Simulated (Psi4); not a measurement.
# A workflow on AlHSClF (SMILES [F][Al]([SH])[Cl])

Wanted: a geometry optimisation (singlet AlHSClF, B97-3c/def2-mTZVP), then a single-point energy (doublet AlHSClF+, UB97-3c/def2-mTZVP), then a geometry optimisation (doublet AlHSClF+, UB97-3c/def2-mTZVP), then a single-point energy (singlet AlHSClF, B97-3c/def2-mTZVP) of AlClFHS. 

The results are computed with Psi4 1.11.

## 1. Starting point

The species is AlHSClF (5 atoms), meant as a singlet with charge 0. As SMILES, `[F][Al]([SH])[Cl]`. The coordinates come from a PBE0-D4/def2-TZVP relaxation. This is one conformer, not always the lowest. The run starts from this shape.

Bond lengths: F1–Al2 1.637 Å, Al2–S3 2.155 Å, Al2–Cl4 2.076 Å, S3–H5 1.345 Å. Angles: F1–Al2–S3 118.4°, F1–Al2–Cl4 119.2°, S3–Al2–Cl4 122.4°, Al2–S3–H5 91.8°.

## 2. A structure relaxation at B97-3c/def2-mTZVP (density fitting) (run 1)

job.py

```python
import psi4

psi4.set_memory('1600 MB')
psi4.set_num_threads(1)
psi4.set_output_file('psi4.out', False)

mol = psi4.geometry("""
0 1
F
Al 1 1.637243
S 2 2.155228 1 118.3575
Cl 2 2.076457 1 119.21149 3 179.98897
H 3 1.34526 2 91.78375 1 179.90477
""")

result = psi4.optimize('b97-3c')
print('E =', round(result, 9))
mol.save_xyz_file('final.xyz', False)
for k, v in sorted(psi4.core.scalar_variables().items()):
    print(f'{k:45s} {v:18.10f}')
```

Command:

```bash
$ python job.py
```

psi4.out, cut to the lines that bear on the results:

```text
[...]
  Running in c1 symmetry.
[...]
  Nuclear repulsion =  245.379317679745157
[...]
  Multiplicity = 1
[...]
  Nalpha       = 28
  Nbeta        = 28
[...]
    Number of basis functions: 88
[...]
   @DF-RKS iter   1: -1201.03610193263717   -1.76079e-01   8.65453e-03 DIIS/ADIIS
[...]
   @DF-RKS iter   6: -1201.24790769905417   -9.32232e-12   5.95374e-09 DIIS
[...]
  @DF-RKS Final Energy: -1201.24790769905417
   => Energetics <=
    Nuclear Repulsion Energy =            244.0676787880958614
    One-Electron Energy =               -2150.0141752101362727
    Two-Electron Energy =                 788.0406380811086819
    DFT Exchange-Correlation Energy =     -83.3220745261809981
    Empirical Dispersion Energy =          -0.0199748319415225
    VV10 Nonlocal Energy =                  0.0000000000000000
    Total Energy =                      -1201.2479076990541671
[...]
  -Total Gradient:
     Atom            X                  Y                   Z
    ------   -----------------  -----------------  -----------------
       1       -0.000009415632    -0.000033002568    -0.000046729936
       2        0.000026211748     0.000003915692     0.000057016407
       3       -0.000006197883     0.000081738307     0.000045696926
       4       -0.000008708354     0.000119204614    -0.000053123540
       5       -0.000000996762     0.000081080636    -0.000003818171
[...]
    Final optimized geometry and variables:
    Molecular point group: c1
    Full point group: C1
    Geometry (in Angstrom), charge = 0, multiplicity = 1:
    F
    AL            1    1.646973
    S             2    2.166147      1  118.759232
    CL            2    2.088099      1  119.708171      3 -179.959177
    H             3    1.350617      2   93.199553      1 -179.975519
[...]
```

The script printed:

```text
Optimizer: Optimization complete!
E = -1201.247907699
B973C DISPERSION CORRECTION ENERGY                 -0.0108830613
CURRENT ENERGY                                  -1201.2479076991
CURRENT REFERENCE ENERGY                        -1201.2479076991
DD SOLVATION ENERGY                                 0.0000000000
DFT FUNCTIONAL TOTAL ENERGY                     -1201.2279328671
DFT TOTAL ENERGY                                -1201.2479076991
DFT VV10 ENERGY                                     0.0000000000
DFT XC ENERGY                                     -83.3220745262
DISPERSION CORRECTION ENERGY                       -0.0108830613
GRID ELECTRONS ALPHA                               27.9999926874
GRID ELECTRONS BETA                                27.9999926874
GRID ELECTRONS TOTAL                               55.9999853749
NUCLEAR REPULSION ENERGY                          244.0676787881
ONE-ELECTRON ENERGY                             -2150.0141752101
OPTIMIZATION ITERATIONS                             6.0000000000
PCM POLARIZATION ENERGY                             0.0000000000
PE ENERGY                                           0.0000000000
SCF ITERATION ENERGY                            -1201.2479076991
SCF ITERATIONS                                      6.0000000000
SCF TOTAL ENERGY                                -1201.2479076991
TWO-ELECTRON ENERGY                               788.0406380811
XC GRID RADIAL POINTS                              75.0000000000
XC GRID SPHERICAL POINTS                          302.0000000000
XC GRID TOTAL POINTS                           108147.0000000000
```

It took 31 s on 1 thread of Intel Xeon Platinum 8259CL at 2.50GHz (Skylake/Cascade Lake), shared host; peak memory 0.51 GiB.

Step by step:

```tsv
step	energy from the first frame kept (eV)	largest force (eV/Å)
0	0.0000	0.3117
1	-0.0051	0.0811
2	-0.0055	0.0188
3	-0.0053	0.0344
4	-0.0055	0.0094
5	-0.0055	0.0067
```

After the run. Bond lengths: F1–Al2 1.647 Å, Al2–S3 2.166 Å, Al2–Cl4 2.088 Å, S3–H5 1.351 Å. Angles: F1–Al2–S3 118.8°, F1–Al2–Cl4 119.7°, S3–Al2–Cl4 121.5°, Al2–S3–H5 93.2°.

## 3. The doublet cation: the energy at UB97-3c/def2-mTZVP (density fitting) (run 2)

calc.in

```
memory 1600 mb

molecule geom {
  1 2
  F     -2.04644111    -2.92337986     2.13772622
  Al    -0.82925907    -0.71142519     0.31774989
  S      3.04841926     0.44093925     0.94368387
  Cl    -3.03308791     0.91633765    -2.52195479
  H      2.99498536     2.15402322    -0.94753514
  units bohr
  symmetry c1
}

set globals {
  reference uks
}

energy("b97-3c")
print_variables()
```

Command:

```bash
$ psi4 -i calc.in -o calc.out -n 1
```

calc.out, cut to the lines that bear on the results:

```text
[...]
  Running in c1 symmetry.
[...]
  Nuclear repulsion =  244.067680230046022
[...]
  Multiplicity = 2
[...]
  Nalpha       = 28
  Nbeta        = 27
[...]
    Number of basis functions: 88
[...]
   @DF-UKS iter   1: -1200.71057159833208    1.30870e-01   7.63220e-03 DIIS/ADIIS
[...]
   @DF-UKS iter  15: -1200.86633871737081   -6.25369e-09   9.58649e-07 DIIS
[...]
   @S^2 Observed:                7.553321323E-01
[...]
  @DF-UKS Final Energy: -1200.86633871737081
   => Energetics <=
    Nuclear Repulsion Energy =            244.0676802300460224
    One-Electron Energy =               -2137.0146425306011224
    Two-Electron Energy =                 775.1204947873856099
    DFT Exchange-Correlation Energy =     -83.0198963720977190
    Empirical Dispersion Energy =          -0.0199748321035368
    VV10 Nonlocal Energy =                  0.0000000000000000
    Total Energy =                      -1200.8663387173708088
[...]
```

It took 11 s on 1 thread of Intel Xeon Platinum 8259CL at 2.50GHz (Skylake/Cascade Lake), shared host; peak memory 0.44 GiB.

[end of part 1 of 2]
